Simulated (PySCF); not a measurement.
# One shape, several levels: H2Se2

Aim: a comparison of 6 runs (SVWN5/STO-3G, UMP2/STO-3G, CCSDT/STO-3G, CCSDTQ/STO-3G, QCISD(T)/STO-3G, UCCSD(T)/STO-3G) of H2Se2. 

The calculation is run with PySCF 2.14.0.

12 further runs of the same task are left out: 4 that didn't finish, 8 set aside as unsound or not needed.

## 1. The system as given

The species is H2Se2 (4 atoms), meant as a singlet with charge 0. One bond was lengthened or shortened from a relaxed shape.

Bond lengths: Se1–Se2 2.733 Å, Se1–H3 1.458 Å, Se2–H4 1.458 Å. Angles: Se1–Se2–H4 97.5°, Se2–Se1–H3 97.5°.

## 2. The energy at SVWN5/STO-3G (run 1)

File input.py:

```python
from pyscf import gto, dft

mol = gto.M(
    atom='''
Se    -2.671532    -0.601606    -1.572018
Se     2.231332    -0.738959     0.044900
H     -2.911168     2.135682    -1.763485
H      1.717100    -0.749333     2.751649
''',
    verbose=3,
    basis='sto-3g',
    charge=0,
    max_memory=1860,
    unit='bohr',
)

myscf = dft.RKS(mol)
myscf.xc = 'svwn'
myscf.conv_tol = 1e-10
myscf.grids.level = 5
myscf.kernel()
if not myscf.converged:
    myscf = myscf.newton().run(myscf.mo_coeff, myscf.mo_occ)

e_tot = myscf.e_tot
print('E(%s) = %.9f' % ('SVWN5', e_tot))
```

Started as:

```bash
$ OMP_NUM_THREADS=1 python input.py
```

What it wrote:

```text
converged SCF energy = -4743.63286020433
E(SVWN5) = -4743.632860204
```

It took 1.7 s on 1 thread of Intel Xeon 6975P-C (Granite Rapids), shared host; peak memory 0.17 GiB.

## 3. The energy at UMP2/STO-3G (run 2)

File input.py:

```python
from pyscf import gto, scf, mp

mol = gto.M(
    atom='Se -1.413714 -0.318356 -0.831876; Se 1.180770 -0.391040 0.023760; H -1.540524 1.130154 -0.933196; H 0.908650 -0.396530 1.456110',
    max_memory=1860,
    verbose=4,
    charge=0,
    basis='sto-3g',
)

mf = scf.UHF(mol)
mf.conv_tol = 1e-10
mf.kernel()
if not mf.converged:
    mf = mf.newton().run(mf.mo_coeff, mf.mo_occ)
for _ in range(3):
    mo, _, stable, _ = mf.stability(return_status=True)
    if stable:
        break
    mf.kernel(mf.make_rdm1(mo, mf.mo_occ))

pt = mp.MP2(mf, frozen=18).run()
etot = pt.e_tot
print('Final energy', etot)
```

Started as:

```bash
$ OMP_NUM_THREADS=1 python input.py
```

What it wrote:

```text
PySCF version 2.14.0

[... 84 lines left out ...]
converged SCF energy = -4748.2301822727  <S^2> = 6.2472338e-10  2S+1 = 1
[... 72 lines left out ...]
converged SCF energy = -4748.2330504115  <S^2> = 0.29326245  2S+1 = 1.4741268
[... 3 lines left out ...]
******** <class 'pyscf.mp.ump2.UMP2'> ********
nocc = (np.int64(17), np.int64(17)), nmo = (20, 20)
frozen orbitals 18
E(UMP2) = -4748.2725215109  E_corr = -0.0394710993924402
E(SCS-UMP2) = -4748.27979403273  E_corr = -0.0467436212303868
E_corr(same-spin) = -0.000717343892932435
E_corr(oppo-spin) = -0.0387537554995078
Final energy -4748.272521510896
```

Wall time 0.85 s (1 thread of Intel Xeon 6975P-C (Granite Rapids), shared host); peak memory 0.12 GiB.

Runs 3 to 5 aren't shown in full; the table further down has their settings and results.

## 4. The energy at UCCSD(T)/STO-3G (run 6)

File run.py:

```python
from pyscf import gto, scf, cc

mol = gto.M(
    atom=[
    ('Se', (-1.413714, -0.318356, -0.831876)),
    ('Se', (1.180770, -0.391040, 0.023760)),
    ('H', (-1.540524, 1.130154, -0.933196)),
    ('H', (0.908650, -0.396530, 1.456110)),
],
    spin=0,
    verbose=4,
    max_memory=1860,
    basis='sto-3g',
)

hf = scf.UHF(mol)
hf.conv_tol = 1e-10
hf.kernel()
if not hf.converged:
    hf = hf.newton().run(hf.mo_coeff, hf.mo_occ)
for _ in range(3):
    mo, _, stable, _ = hf.stability(return_status=True)
    if stable:
        break
    hf.kernel(hf.make_rdm1(mo, hf.mo_occ))

mycc = cc.CCSD(hf, frozen=18)
mycc.kernel()
e_t = mycc.ccsd_t()
e_tot = mycc.e_tot + e_t
print('E(%s) = %.9f' % ('CCSD(T)', e_tot))
```

Started as:

```bash
$ OMP_NUM_THREADS=1 python run.py
```

What it wrote:

```text
PySCF version 2.14.0

[... 84 lines left out ...]
converged SCF energy = -4748.2301822727  <S^2> = 6.2472338e-10  2S+1 = 1
[... 72 lines left out ...]
converged SCF energy = -4748.2330504115  <S^2> = 0.29326245  2S+1 = 1.4741268
[... 14 lines left out ...]
Init t2, MP2 energy = -0.03947109949747
[... 20 lines left out ...]
UCCSD converged
[... 2 lines left out ...]
E(CCSD(T)) = -4748.307922048
```

It took 1.2 s on 1 thread of Intel Xeon 6975P-C (Granite Rapids), shared host; peak memory 0.12 GiB.

## 5. The series

```tsv
run	level	integration grid	frozen core orbitals	energy (Eh)	dipole moment (D) of the reference	HOMO energy (eV)	LUMO energy (eV)	wall time
1	SVWN5/STO-3G	5	–	-4743.632860	1.72	-3.09	-1.20	1.7 s
2	UMP2/STO-3G	–	18	-4748.272522	1.62	-7.38	3.90	0.85 s
3	CCSDT/STO-3G	–	18	-4748.308018	1.63	-7.63	3.34	3.6 s
4	CCSDTQ/STO-3G	–	18	-4748.308041	1.63	-7.63	3.34	56 s
5	QCISD(T)/STO-3G	–	18	-4748.307965	1.63	-7.63	3.34	0.66 s
6	UCCSD(T)/STO-3G	–	18	-4748.307922	1.62	-7.38	3.90	1.2 s
```

## 6. Outcome

| quantity | value |
| --- | --- |
| run 6: total energy | -4748.30792 Eh |
| run 6: dipole moment (Hartree–Fock density) | 1.62 D |
| run 6: HOMO energy (Hartree–Fock orbitals) | -7.38 eV |
| run 6: LUMO energy (Hartree–Fock orbitals) | 3.90 eV |
| run 6: HOMO–LUMO gap (Hartree–Fock orbitals) | 11.28 eV |
| run 6: correlation energy (18 core orbitals frozen) | -74.9 mEh |
| run 6: (T) correction | -0.29 mEh |
| run 6: ⟨S²⟩ of the reference determinant | 0.293 |
| run 6: T1 diagnostic | 0.037 |

What this shows: In runs 1, 2, 3, 4, 5, 6 the basis is minimal, so the values are rough. Spin contamination of the reference: run 2 ⟨S²⟩ = 0.29, run 6 ⟨S²⟩ = 0.29. All runs together took 64 s, the longest 56 s.
